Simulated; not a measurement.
# Y11InF36: the cost of one run

Program: an electronic-structure code. Level of theory: DFT, PBE, plane-wave PAW, default files, scalar-relativistic, as far as a step names no other. These are calculated values, not measurements.

### Step 1. The starting structure

The structure is monoclinic, space group P2 (No. 3). Conventional cell: a = 6.944 Å, b = 6.759 Å, c = 11.708 Å, α = 90.00°, β = 90.00°, γ = 90.00°. In (site symmetry 2) is surrounded by 9 F at 2.26 to 2.46 Å. Y (site symmetry 2) is surrounded by 9 F at 2.26 to 2.46 Å. Y (site symmetry 1) has 9 F at 2.26 to 2.46 Å as nearest neighbours. Only part of the 28 independent sites is listed.

Coordinates:

```cif
data_structure
_symmetry_space_group_name_H-M 'P 1'
_symmetry_Int_Tables_number 1
_cell_length_a 6.7593
_cell_length_b 13.5187
_cell_length_c 6.9443
_cell_angle_alpha 90.000
_cell_angle_beta 90.000
_cell_angle_gamma 120.000
_cell_volume 549.54
loop_
_atom_site_label
_atom_site_type_symbol
_atom_site_fract_x
_atom_site_fract_y
_atom_site_fract_z
_atom_site_occupancy
In1 In 0.65451 0.00000 0.75000 1
Y1 Y 0.65451 0.50000 0.75000 1
Y2 Y 0.34549 0.17274 0.75000 1
Y3 Y 0.34549 0.67274 0.75000 1
Y4 Y 0.00000 0.32726 0.75000 1
Y5 Y 0.00000 0.82726 0.75000 1
Y6 Y 0.65451 0.32726 0.25000 1
Y7 Y 0.65451 0.82726 0.25000 1
Y8 Y 0.00000 0.17274 0.25000 1
Y9 Y 0.00000 0.67274 0.25000 1
Y10 Y 0.34549 0.00000 0.25000 1
Y11 Y 0.34549 0.50000 0.25000 1
F1 F 0.30688 0.46658 0.92112 1
F2 F 0.30688 0.96658 0.92112 1
F3 F 0.62628 0.34656 0.92112 1
F4 F 0.62628 0.84656 0.92112 1
F5 F 0.06684 0.18686 0.92112 1
F6 F 0.06684 0.68686 0.92112 1
F7 F 0.30688 0.18686 0.42112 1
F8 F 0.30688 0.68686 0.42112 1
F9 F 0.06684 0.34656 0.42112 1
F10 F 0.06684 0.84656 0.42112 1
F11 F 0.62628 0.46658 0.42112 1
F12 F 0.62628 0.96658 0.42112 1
F13 F 0.69312 0.03342 0.07888 1
F14 F 0.69312 0.53342 0.07888 1
F15 F 0.37372 0.15344 0.07888 1
F16 F 0.37372 0.65344 0.07888 1
F17 F 0.93316 0.31314 0.07888 1
F18 F 0.93316 0.81314 0.07888 1
F19 F 0.69312 0.31314 0.57888 1
F20 F 0.69312 0.81314 0.57888 1
F21 F 0.93316 0.15344 0.57888 1
F22 F 0.93316 0.65344 0.57888 1
F23 F 0.37372 0.03342 0.57888 1
F24 F 0.37372 0.53342 0.57888 1
F25 F 0.66667 0.16667 0.81799 1
F26 F 0.66667 0.66667 0.81799 1
F27 F 0.66667 0.16667 0.31799 1
F28 F 0.66667 0.66667 0.31799 1
F29 F 0.33333 0.33333 0.18201 1
F30 F 0.33333 0.83333 0.18201 1
F31 F 0.33333 0.33333 0.68201 1
F32 F 0.33333 0.83333 0.68201 1
F33 F 0.00000 0.00000 0.75000 1
F34 F 0.00000 0.50000 0.75000 1
F35 F 0.00000 0.00000 0.25000 1
F36 F 0.00000 0.50000 0.25000 1
```

Atom 1 of the input is the impurity.

### Step 2. Gradients at the starting positions

input.yaml

```yaml
crystal:
  lattice:
    - [6.7593371738, 0.0, 0.0]
    - [-6.7593371738, 11.7075154105, 0.0]
    - [0.0, 0.0, 6.9443200904]
  atoms:
    - { symbol: In, position: [0.65451276, 0.0, 0.75] }
    - { symbol: "Y", position: [0.65451276, 0.5, 0.75] }
    - { symbol: "Y", position: [0.34548724, 0.17274362, 0.75] }
    - { symbol: "Y", position: [0.34548724, 0.67274362, 0.75] }
    - { symbol: "Y", position: [0.0, 0.32725638, 0.75] }
    - { symbol: "Y", position: [0.0, 0.82725638, 0.75] }
    - { symbol: "Y", position: [0.65451276, 0.32725638, 0.25] }
    - { symbol: "Y", position: [0.65451276, 0.82725638, 0.25] }
    - { symbol: "Y", position: [0.0, 0.17274362, 0.25] }
    - { symbol: "Y", position: [0.0, 0.67274362, 0.25] }
    - { symbol: "Y", position: [0.34548724, 0.0, 0.25] }
    - { symbol: "Y", position: [0.34548724, 0.5, 0.25] }
    - { symbol: F, position: [0.30687635, 0.466580035, 0.92111564] }
    - { symbol: F, position: [0.30687635, 0.966580035, 0.92111564] }
    - { symbol: F, position: [0.62628372, 0.346561825, 0.92111564] }
    - { symbol: F, position: [0.62628372, 0.846561825, 0.92111564] }
    - { symbol: F, position: [0.06683993, 0.18685814, 0.92111564] }
    - { symbol: F, position: [0.06683993, 0.68685814, 0.92111564] }
    - { symbol: F, position: [0.30687635, 0.18685814, 0.42111564] }
    - { symbol: F, position: [0.30687635, 0.68685814, 0.42111564] }
    - { symbol: F, position: [0.06683993, 0.346561825, 0.42111564] }
    - { symbol: F, position: [0.06683993, 0.846561825, 0.42111564] }
    - { symbol: F, position: [0.62628372, 0.466580035, 0.42111564] }
    - { symbol: F, position: [0.62628372, 0.966580035, 0.42111564] }
    - { symbol: F, position: [0.69312365, 0.033419965, 0.07888436] }
    - { symbol: F, position: [0.69312365, 0.533419965, 0.07888436] }
    - { symbol: F, position: [0.37371628, 0.153438175, 0.07888436] }
    - { symbol: F, position: [0.37371628, 0.653438175, 0.07888436] }
    - { symbol: F, position: [0.93316007, 0.31314186, 0.07888436] }
    - { symbol: F, position: [0.93316007, 0.81314186, 0.07888436] }
    - { symbol: F, position: [0.69312365, 0.31314186, 0.57888436] }
    - { symbol: F, position: [0.69312365, 0.81314186, 0.57888436] }
    - { symbol: F, position: [0.93316007, 0.153438175, 0.57888436] }
    - { symbol: F, position: [0.93316007, 0.653438175, 0.57888436] }
    - { symbol: F, position: [0.37371628, 0.033419965, 0.57888436] }
    - { symbol: F, position: [0.37371628, 0.533419965, 0.57888436] }
    - { symbol: F, position: [0.6666666667, 0.1666666667, 0.81798754] }
    - { symbol: F, position: [0.6666666667, 0.6666666667, 0.81798754] }
    - { symbol: F, position: [0.6666666667, 0.1666666667, 0.31798754] }
    - { symbol: F, position: [0.6666666667, 0.6666666667, 0.31798754] }
    - { symbol: F, position: [0.3333333333, 0.3333333333, 0.18201246] }
    - { symbol: F, position: [0.3333333333, 0.8333333333, 0.18201246] }
    - { symbol: F, position: [0.3333333333, 0.3333333333, 0.68201246] }
    - { symbol: F, position: [0.3333333333, 0.8333333333, 0.68201246] }
    - { symbol: F, position: [0.0, 0.0, 0.75] }
    - { symbol: F, position: [0.0, 0.5, 0.75] }
    - { symbol: F, position: [0.0, 0.0, 0.25] }
    - { symbol: F, position: [0.0, 0.5, 0.25] }
kpoints:
  mp_grid: { grid: [3, 3, 3] }
scf:
  occupations: { method: fermi_dirac, width: 0.01 }
hamiltonian:
  xc: pbe
  pseudopotentials: { kind: paw }
output:
  forces: true
  stress: true
  populations: true
  efg: { quadrupole_moments_barn: { In: 0.772 }, contact_densities: true }
```

Command:

```
$ dft run input.yaml --threads 4 --pin off --max-ram 8192MiB --backend cpu --events-out ev --progress --plain --runs-dir out
```

What time and memory should one allow on 4 threads of Intel Xeon 6975P-C (Granite Rapids), shared host?

About 40 s, with a peak of 3.1 GiB.
